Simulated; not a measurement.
# A two-dimensional sheet of WSe₂ of the 1H type: a line through an energy map, part 3 of 3

One line of a two-coordinate grid on a two-dimensional sheet of WSe₂ of the 1H type (3 atoms in the cell): lattice constant a of the sheet (both vectors scaled alike) is varied, at thickness: height of Se2 above Se3, all heights scaled alike = 3.427 Å.

DFT PBE+D3(BJ), scalar-relativistic, plane waves, PAW. The steps go on from the part before.

### 10 Grid point (3.417 Å, 3.427 Å)

Contents of input.yaml:

```yaml
crystal:
  lattice:
    - [3.417, 0.0, 0.0]
    - [-1.7085, 2.9592088047, 0.0]
    - [0.0, 0.0, 32.0]
  atoms:
    - { symbol: W, position: [0.0, 0.0, 0.5] }
    - { symbol: Se, position: [0.3333333333, 0.6666666667, 0.553546875] }
    - { symbol: Se, position: [0.3333333333, 0.6666666667, 0.446453125] }
  periodic: [true, true, false]
basis:
  ecutwfc: 420
kpoints:
  mp_grid: { grid: [9, 9, 1] }
hamiltonian:
  xc: pbe
  pseudopotentials: { kind: paw, paw: { folder: soft_1 } }
  dispersion: d3bj
scf:
  occupations: { method: gaussian, width: 0.02 }
output:
  forces: true
  stress: true
  eigenvalues: true
```

Launch:

```bash
dft run input.yaml --threads 1 --pin off --max-ram 3072MiB --backend cpu --events-out ev --progress --plain --runs-dir out
```

What it wrote:

```text
Warning: RAYON_NUM_THREADS=1 ignored (pool sized by the plan → 1); use --threads N
Engine: dft, aarch64-unknown-linux-gnu
Pseudopotentials: kind: paw
Pseudopotential: W, paw, valence charge 14, recommended cutoff 420 eV (normal), <dir>
Pseudopotential: Se, paw, valence charge 16, recommended cutoff 420 eV (normal), <dir>
Functional definition: PBE
  parameter kappa = 0.804
  parameter beta = 0.06672455060314922
  exchange = pbe_x(kappa = kappa, mu = beta*pi^2/3)
  correlation = pbe_c(beta = beta)
Crystal: 3 atoms, lattice volume = 323.572 Å³
Basis set: ecut = 420 eV, 6347 PW (Γ), exchange–correlation on 48×48×432 points (8 copies of the dense FFT grid, shifted against one another)
Bands: 28, of which v1, the nominal top of the filled ones, is band 23 counted from 1 (22 counted from 0)
Symmetry: 12 space group operations
Space group: P-6m2 (ITA 187), of the structure as read, at distance tolerance 6.9e-5 Å
k-points: 12 of 81 (time reversal used)
Non-local potential: W, projectors of the file, l = 0: 3, l = 1: 2, l = 2: 2, l = 3: 1
Non-local potential: Se, projectors of the file, l = 0: 2, l = 1: 2, l = 2: 3, l = 3: 1
PAW form: soft (Blöchl's): semilocal exchange-correlation on the pseudo side does not see the compensation charge
PAW one-centre angular grid: W, 590 points (default); XC on 64 Gauss nodes
PAW one-centre angular grid: Se, 590 points (default); XC on 64 Gauss nodes
Initial density: superposition of atomic densities (neutral atoms: chi_scale 0, normalization atom)
Initial wavefunctions: pseudopotential atomic-orbital guess
Functional: x = pbe(κ = 0.804, μ = 0.2195149727645171), c = pbe(β = 0.06672455060314922)
iter 1 solved again at ethr=2.09e-3 eV; its pass at ethr=3.10e-3 eV (dr2=9.63e-1 eV) is discarded
SCF iter   1: F=—  HF=-21326.828604 eV  |F-HF|=—  |Δ(HF+E_count)|=         —  Δρ=1.56e-2  dr2=9.59e-1  ethr=2.09e-3  ⟨swp⟩=1.8  Hψ=2784  notcnv=0
preconditioner: auto → Resta (q_TF=auto, 1.971 Å⁻¹)  ε∞=2.1  [insulator: Δε(μ)=1.316 eV  Ē_g=8.482 eV  σ=0.020 eV  W_gap=1.00  n_scr=20 (ndim 8)  ℏωp=8.8 eV  f_vac=0.770  D(μ)=0.00/eV (n_scr^D=0)  ε∞_Penn≈2.1  vacuum switching on, ρ_ref=5.2e-3 e/Å³]
SCF iter   2: F=—  HF=-21326.593764 eV  |F-HF|=—  |Δ(HF+E_count)|=   2.35e-1  Δρ=6.86e-3  dr2=2.18e-1  ethr=2.09e-3  ⟨swp⟩=3.5  Hψ=639  notcnv=0
SCF iter   3: F=—  HF=-21326.602777 eV  |F-HF|=—  |Δ(HF+E_count)|=   9.01e-3  Δρ=6.02e-3  dr2=3.36e-1  ethr=4.73e-4  ⟨swp⟩=3.7  Hψ=661  notcnv=0  defer=9
SCF iter   4: F=—  HF=-21326.558074 eV  |F-HF|=—  |Δ(HF+E_count)|=   4.47e-2  Δρ=1.53e-3  dr2=6.08e-3  ethr=4.73e-4  ⟨swp⟩=3.0  Hψ=541  notcnv=0  defer=12
SCF iter   5: F=—  HF=-21326.558364 eV  |F-HF|=—  |Δ(HF+E_count)|=   2.90e-4  Δρ=3.37e-4  dr2=2.05e-4  ethr=1.32e-5  ⟨swp⟩=3.3  Hψ=779  notcnv=0  defer=12
SCF iter   6: F=—  HF=-21326.558457 eV  |F-HF|=—  |Δ(HF+E_count)|=   9.33e-5  Δρ=8.71e-5  dr2=2.62e-5  ethr=4.46e-7  ⟨swp⟩=3.0  Hψ=691  notcnv=0  defer=12
SCF iter   7: F=—  HF=-21326.558446 eV  |F-HF|=—  |Δ(HF+E_count)|=   1.09e-5  Δρ=2.22e-5  dr2=1.27e-6  ethr=5.70e-8  ⟨swp⟩=3.2  Hψ=714  notcnv=0  defer=12
SCF iter   8: F=-21326.558446 eV  HF=-21326.558446 eV  |F-HF|=4.37e-8  |Δ(HF+E_count)|=   3.47e-7  Δρ=4.39e-6  dr2=8.67e-8  ethr=2.17e-10  ⟨swp⟩=16.3  Hψ=2425  notcnv=0
SCF 1 converged in 8 iterations: F = -21326.558446 eV  dr2 = 8.67e-8
SCF converged after 8 iterations
Free energy (F): -21326.558446 eV
Harris-Foulkes:  -21326.558446 eV  (|F-HF|=4.37e-8)
Internal energy: -21326.558446 eV  (E = F + TS)
E sigma→0 (E₀):  -21326.558446 eV
Fermi energy:    -4.438543 eV
--- Per-component energies (eV) ---
  E_band       = -1655.185064
  E_kinetic    = 636.960801
  E_local      = -124489.649369  (includes V_loc(G=0)·N_el)
  E_nonlocal   = -733.320344
  E_hartree    = 61939.079566
  E_xc         = -435.479486
  E_vxc        = -408.979202  (∫ρ·V_xc dr)
  E_paw        = -12837.683250  (= ΣΔE_a)
  E_vpaw       = -538.299675  (= ΣTr[D̂ρ^β])
  E_aug_tail   = -0.000578  (compensation charges beyond the density's cutoff)
  E_ewald      = 54594.460598
  E_disp       = -0.926385  (pairwise vdW)
  E_smearing   = -0.000000  (= −TS)
  E_closure    = -0.000000  (closes the sum)
  Σ components = -21326.558446   (vs F -21326.558446, Δ=0.00e0)
--- Forces (eV/Å), atoms counted from 1 ---
  atom   1  W      0.00000000     0.00000000     0.00000000
  atom   2  Se     0.00000000    -0.00000000    -1.15872837
  atom   3  Se     0.00000000    -0.00000000     1.15872837
  max |Σ_I F_I| component: 6.59e-17 eV/Å
--- 2D stress c σ (N/m, compression-positive) ---
       -7.123707       0.000000       0.000000
        0.000000      -7.123707       0.000000
        0.000000       0.000000       0.000000
  P = ½ c Tr σ = -7.1237 N/m
--- Band table (eV; the first three rows and the last of 12) ---
  k-point 0: bands = ["-79.3259", "-52.6352", "-52.6352", "-52.6349", "-52.6349", "-52.6062", "-52.6062", "-52.6054", "-52.6054", "-52.5946", "-52.5931", "-43.4829", "-43.4336", "-43.4336", "-19.3555", "-18.3043", "-10.8727", "-7.3178", "-7.3178", "-7.1123", "-6.3441", "-6.3441", "-5.3475", "-2.5176", "-2.5176", "-2.4203", "-2.4203", "-1.2086"]
  k-point 1: bands = ["-79.3253", "-52.6352", "-52.6350", "-52.6349", "-52.6346", "-52.6062", "-52.6062", "-52.6056", "-52.6054", "-52.5945", "-52.5930", "-43.4795", "-43.4509", "-43.4377", "-19.2025", "-18.2240", "-10.6645", "-7.8172", "-7.4715", "-7.1717", "-6.6027", "-6.3182", "-5.4311", "-2.9416", "-2.8185", "-2.6041", "-2.2577", "-0.5930"]
  k-point 2: bands = ["-79.3236", "-52.6351", "-52.6350", "-52.6341", "-52.6338", "-52.6064", "-52.6063", "-52.6060", "-52.6055", "-52.5941", "-52.5926", "-43.4945", "-43.4711", "-43.4481", "-18.7836", "-18.0060", "-10.1314", "-8.8757", "-8.2148", "-7.1310", "-6.7989", "-6.6307", "-5.8023", "-3.3113", "-2.9477", "-2.7680", "-1.7651", "0.1148"]
  k-point 11: bands = ["-79.3197", "-52.6340", "-52.6334", "-52.6334", "-52.6333", "-52.6072", "-52.6067", "-52.6061", "-52.6061", "-52.5933", "-52.5916", "-43.5433", "-43.5280", "-43.4508", "-17.5130", "-17.3539", "-9.9893", "-9.9727", "-9.0984", "-8.6961", "-8.1786", "-7.3540", "-5.1109", "-3.7662", "-2.4201", "-2.0445", "-0.8468", "0.3471"]
```

Wall time 12 s (1 thread of Arm Neoverse V2, shared host); peak memory 0.45 GiB.

This gives gap on the mesh 1.34 eV; ionisation potential 5.11 eV; electron affinity 3.77 eV.

### 11 The line in numbers

This closing draws on all 3 parts.

```
lattice constant a of the sheet (both vectors scaled alike) (Å)  step  energy (meV/atom)  slope (meV/atom per Å)  band gap on the k-mesh (eV)
                                                          3.154     3                 49                    −919                         1.60
                                                          3.198     5                 17                    −535                         1.61
                                                          3.242     6                1.3                    −188                         1.62
                                                          3.286     7                  0                     123                         1.63
                                                          3.330     8                 12                     404                         1.59
                                                          3.373     9                 34                     650                         1.46
                                                          3.417    10                 68                     877                         1.34
```

Energies count from the lowest point of the line. Slopes come from the forces (and the stress, where the cell changes), not from differences of energies.

```tsv
run	outcome
step 4, run with ecutwfc 350 eV, dispersion d3bjatm, dr2_threshold 1.0e-11 (against step 3)	+10.0 meV/atom
```

What this shows: The lowest point of the line is at 3.286 Å. A fit to energies and slopes at the lowest point and its two neighbours puts the minimum at 3.2680 Å, with a curvature of about 7000 meV/atom per Å². The highest point computed, at 3.417 Å, lies 68 meV/atom above the lowest. This is one cut through a surface in two coordinates; the map's lowest point lies off it. Spin-orbit coupling is left out, which matters for the bands of W.

The gaps are Kohn-Sham values of a semilocal functional, not quasiparticle or optical gaps. Such gaps usually fall short of the measured ones.
